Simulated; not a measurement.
This script for a ladder of basis sets of Ga2 with the program, Python API holds a mistake.

`basis_ga2.py`
```python
"""Basis-set convergence for Ga2."""

import dft as az

geometry_ang = [
    ("Ga", (0.0, 0.0, 0.0)),
    ("Ga", (0.0, 0.0, 2.41)),
]
ga2 = az.Crystal.molecule()
for symbol, xyz in geometry_ang:
    ga2 = ga2.atom(symbol, xyz)

calc = (
    ga2.calculation()
    .functional("HF")
    .spin("collinear", total=2)
    .kpoints(2, 2, 2)
)

energies = {}
for basis in ["cc-pVDZ", "cc-pVTZ"]:
    rep = calc.basis(gaussian=basis).run(threads=1).report
    size = rep["n_frozen"] + rep["n_occupied"][0] + rep["n_virtual"][0]
    energies[basis] = (rep["reference_energy_ev"] / 27.211386246, rep["free_energy_ev"] / 27.211386246)
    print(f"{basis:14s} {size:4d} orbitals  reference {energies[basis][0]:14.6f} Ha  total {energies[basis][1]:14.6f} Ha")

last = energies["cc-pVTZ"][1]
for basis, (_, total) in energies.items():
    print(f"{basis:14s} lies {27.211386 * (total - last):9.4f} eV above cc-pVTZ")
```

```console
$ python basis_ga2.py
Traceback (most recent call last):
  File "basis_ga2.py", line 22, in <module>
    rep = calc.basis(gaussian=basis).run(threads=1).report
          ~~~~~~~~~~~~~~~~~~~~~~~~~~~~~~^^^^^^^^^^^
  ...
dft.RefusalError: invalid value for `basis.gaussian`: such a run doesn't read kpoints; remove what it names
$ echo $?
1
```
(Library frames cut from the traceback.)

What is wrong, and how is it mended?

The fault: a molecule in a Gaussian basis takes no k-points. The correction:

```diff
--- before
+++ after
@@ -16,3 +16,2 @@
     .spin("collinear", total=2)
-    .kpoints(2, 2, 2)
 )
```

With that change:

```console
$ python basis_ga2.py
cc-pVDZ          54 orbitals  reference   -3846.399309 Ha  total   -3846.399309 Ha
cc-pVTZ          86 orbitals  reference   -3846.539341 Ha  total   -3846.539341 Ha
cc-pVDZ        lies    3.8105 eV above cc-pVTZ
cc-pVTZ        lies    0.0000 eV above cc-pVTZ
```

The drop along the ladder measures the basis error, and is no property of the molecule. The geometry is a force-field or estimated start, not a minimum of this method, and the last set is no limit. Much of the fall in a total is atomic energy, which cancels in bond and reaction energies. The run takes the species as open-shell (spin multiplicity 3), which needn't be its ground state. The spin state was assumed, and another may lie lower. The whole script took 20 s on 1 thread of Arm Neoverse V1 (shared host), peak memory 0.25 GiB.
